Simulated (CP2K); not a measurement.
**GFN2-xTB run of C2H9BSSi (SMILES BC[SiH2]SC)**

Aim: the energy difference between two shapes of C2H9BSSi at GFN2-xTB, from 2 runs. 

Program for the calculation: CP2K 2026.2.

3 further runs of the same task are left out: 3 set aside as unsound or not needed.

## (1) The molecule

C2H9BSSi has 14 atoms, charge 0, and is taken as a singlet. As SMILES, `BC[SiH2]SC`. The shape comes from a force field and isn't a relaxed structure. This is one conformer, not always the lowest.

Bond lengths: B1–C2 1.531 Å, C2–Si3 1.841 Å, Si3–S4 2.230 Å, S4–C5 1.799 Å, B1–H6 1.243 Å, B1–H7 1.182 Å, C2–H8 1.070 Å, C2–H9 1.083 Å, Si3–H10 1.477 Å, Si3–H11 1.490 Å, C5–H12 1.076 Å, C5–H13 1.058 Å, C5–H14 1.104 Å. Some angles: B1–C2–Si3 108.5°, C2–Si3–S4 112.0°, Si3–S4–C5 93.7°, B1–C2–H8 111.3°, B1–C2–H9 109.4°, Si3–C2–H8 108.6°, Si3–C2–H9 108.8°, C2–B1–H6 121.3°, C2–B1–H7 123.4°, C2–Si3–H10 111.2°.

## (2) A single-point energy at GFN2-xTB

The input, molecule.xyz:

```xyz
14

B     -2.088500     0.649400     0.094400
C     -1.248600    -0.491200    -0.487500
Si     0.012300    -0.981600     0.760600
S      1.395900     0.695800     1.254800
C      2.180600     0.681500    -0.364300
H     -2.169000     1.749900    -0.478400
H     -2.748700     0.539900     1.068400
H     -1.853900    -1.344300    -0.714300
H     -0.741200    -0.145000    -1.379100
H      0.856300    -2.086900     0.262700
H     -0.641700    -1.439600     2.018600
H      1.482500     0.921300    -1.147400
H      2.616700    -0.265800    -0.542600
H      2.934200     1.487500    -0.317000
```

The input, qs.inp:

```
&GLOBAL
 PROJECT_NAME qs
 RUN_TYPE ENERGY
 PRINT_LEVEL MEDIUM
&END GLOBAL

&FORCE_EVAL
 METHOD Quickstep
 &DFT
  &QS
   METHOD XTB
   EPS_DEFAULT 1.0E-10
   &XTB
    GFN_TYPE TBLITE
    &TBLITE
     METHOD GFN2
    &END TBLITE
    CHECK_ATOMIC_CHARGES F
   &END XTB
  &END QS
  ! isolated system
  &POISSON
   PERIODIC NONE
   POISSON_SOLVER ANALYTIC
  &END POISSON
  ! SCF settings
  &SCF
   SCF_GUESS ATOMIC
   EPS_SCF 1.0E-06
   MAX_SCF 150
   ADDED_MOS 8
   &DIAGONALIZATION
    ALGORITHM STANDARD
   &END DIAGONALIZATION
   &MIXING
    METHOD DIRECT_P_MIXING
    ALPHA 0.4
   &END MIXING
   &SMEAR ON
    METHOD FERMI_DIRAC
    ELECTRONIC_TEMPERATURE [K] 300
   &END SMEAR
  &END SCF
  ! extra output
  &PRINT
   &MOMENTS
    PERIODIC F
    REFERENCE COM
    MAX_MOMENT 1
   &END MOMENTS
   &MO ON
    ENERGIES T
    OCCUPATION_NUMBERS T
    NDIGITS 6
    &EACH
     QS_SCF 0
    &END EACH
    ADD_LAST NUMERIC
   &END MO
   &HIRSHFELD OFF
   &END HIRSHFELD
  &END PRINT
 &END DFT
 ! structure
 &SUBSYS
  &CELL
   ABC 15.7 13.8 13.4
   PERIODIC NONE
  &END CELL
  &TOPOLOGY
   COORD_FILE_NAME molecule.xyz
   COORD_FILE_FORMAT XYZ
   &CENTER_COORDINATES
   &END CENTER_COORDINATES
  &END TOPOLOGY
 &END SUBSYS
&END FORCE_EVAL
```

The run is started by

```bash
$ OMP_NUM_THREADS=1 cp2k.psmp qs.inp > qs.out
```

Standard output:

```text
CP2K| version string:                                       CP2K version 2026.2
[...]
 GLOBAL| Method name                                                        CP2K
[...]
 GLOBAL| Run type                                                         ENERGY
[...]
                             - Atoms:                                         14
[...]
                             - Spherical basis functions:                     39
[...]
 Number of electrons:                                                         30
[...]
  *** SCF run converged in    21 steps ***
[...]
  Fermi energy:                                                -0.28821598673360
[...]
 TB_DIPOLE| Moment [Debye]         -0.36999879      -2.14180525      -1.47335659
 TB_DIPOLE| Derivative [a.u.]       0.00000000       0.00000000       0.00000000
[...]
 ENERGY| Total FORCE_EVAL ( QS ) energy [hartree]            -15.069261699334815
[...]
```

Wall time 0.24 s (1 thread of Arm Neoverse V2, shared host).

## (3) The distorted shape at the same level

The input, molecule.xyz:

```xyz
14

B     -2.153975     0.721505     0.046220
C     -1.222644    -0.403805    -0.421432
Si     0.046224    -1.069257     0.782597
S      1.469383     0.714819     1.135810
C      2.230334     0.690753    -0.400712
H     -2.227832     1.793581    -0.535319
H     -2.832573     0.495252     1.140661
H     -1.902532    -1.283862    -0.717798
H     -0.655559    -0.133698    -1.330407
H      0.747371    -2.074783     0.170801
H     -0.676312    -1.431246     2.056542
H      1.533759     0.943737    -1.226958
H      2.677087    -0.252335    -0.548546
H      2.896364     1.498781    -0.235128
```

The input, run.inp:

```
&GLOBAL
 PROJECT run
 RUN_TYPE ENERGY
 PRINT_LEVEL MEDIUM
&END GLOBAL

&FORCE_EVAL
 METHOD QUICKSTEP
 &DFT
  CHARGE 0
  MULTIPLICITY 1
  &QS
   METHOD XTB
   EPS_DEFAULT 1.0E-10
   &XTB
    GFN_TYPE TBLITE
    &TBLITE
     METHOD GFN2
    &END TBLITE
    CHECK_ATOMIC_CHARGES F
   &END XTB
  &END QS
  &POISSON
   PERIODIC NONE
   POISSON_SOLVER ANALYTIC
  &END POISSON
  &SCF
   SCF_GUESS ATOMIC
   EPS_SCF 1.0E-06
   MAX_SCF 150
   ADDED_MOS 8
   &DIAGONALIZATION
    ALGORITHM STANDARD
   &END DIAGONALIZATION
   &MIXING
    METHOD DIRECT_P_MIXING
    ALPHA 0.4
   &END MIXING
   &SMEAR ON
    METHOD FERMI_DIRAC
    ELECTRONIC_TEMPERATURE [K] 300
   &END SMEAR
  &END SCF
  &PRINT
   &MOMENTS
    PERIODIC F
    REFERENCE COM
    MAX_MOMENT 1
   &END MOMENTS
   &MO ON
    ENERGIES T
    OCCUPATION_NUMBERS T
    NDIGITS 6
    &EACH
     QS_SCF 0
    &END EACH
    ADD_LAST NUMERIC
   &END MO
   &HIRSHFELD OFF
   &END HIRSHFELD
  &END PRINT
 &END DFT
 &SUBSYS
  &CELL
   ABC [angstrom] 15.7 13.9 13.4
   PERIODIC NONE
  &END CELL
  &TOPOLOGY
   COORD_FILE_NAME molecule.xyz
   COORD_FILE_FORMAT XYZ
   &CENTER_COORDINATES
   &END CENTER_COORDINATES
  &END TOPOLOGY
 &END SUBSYS
&END FORCE_EVAL
```

The run is started by

```bash
$ OMP_NUM_THREADS=1 cp2k.psmp -i run.inp > run.out 2>&1
```

Standard output:

```text
CP2K| version string:                                       CP2K version 2026.2
[...]
 GLOBAL| Method name                                                        CP2K
[...]
 GLOBAL| Run type                                                         ENERGY
[...]
                             - Atoms:                                         14
[...]
                             - Spherical basis functions:                     39
[...]
 Number of electrons:                                                         30
[...]
  *** SCF run converged in    21 steps ***
[...]
  Fermi energy:                                                -0.28586475209700
[...]
 TB_DIPOLE| Moment [Debye]         -0.27094758      -2.53010728      -1.45964350
 TB_DIPOLE| Derivative [a.u.]       0.00000000       0.00000000       0.00000000
[...]
 ENERGY| Total FORCE_EVAL ( QS ) energy [hartree]            -15.046161239098044
[...]
```

It took 0.24 s on 1 thread of Arm Neoverse V2, shared host.

## (4) Outcome

At GFN2-xTB:

```
                                                  quantity         value
                                 first shape: total energy  -15.06926 Eh
    first shape: dipole moment (from atomic charges alone)        2.63 D
                                  first shape: HOMO energy      -9.81 eV
                                  first shape: LUMO energy      -6.95 eV
                                first shape: HOMO–LUMO gap       2.87 eV
                             distorted shape: total energy  -15.04616 Eh
distorted shape: dipole moment (from atomic charges alone)        2.93 D
                              distorted shape: HOMO energy      -9.61 eV
                              distorted shape: LUMO energy      -6.88 eV
                            distorted shape: HOMO–LUMO gap       2.72 eV
                    energy change with the atoms displaced      0.629 eV
```

What this shows: With the atoms displaced the energy rises by 0.63 eV (14.5 kcal/mol). The first shape isn't relaxed at this level, so the change isn't measured from a minimum. The dipole (first shape) comes from point charges on the atoms alone, without atomic dipoles, so it is partial. The dipole (distorted shape) comes from point charges on the atoms alone, without atomic dipoles, so it is partial.
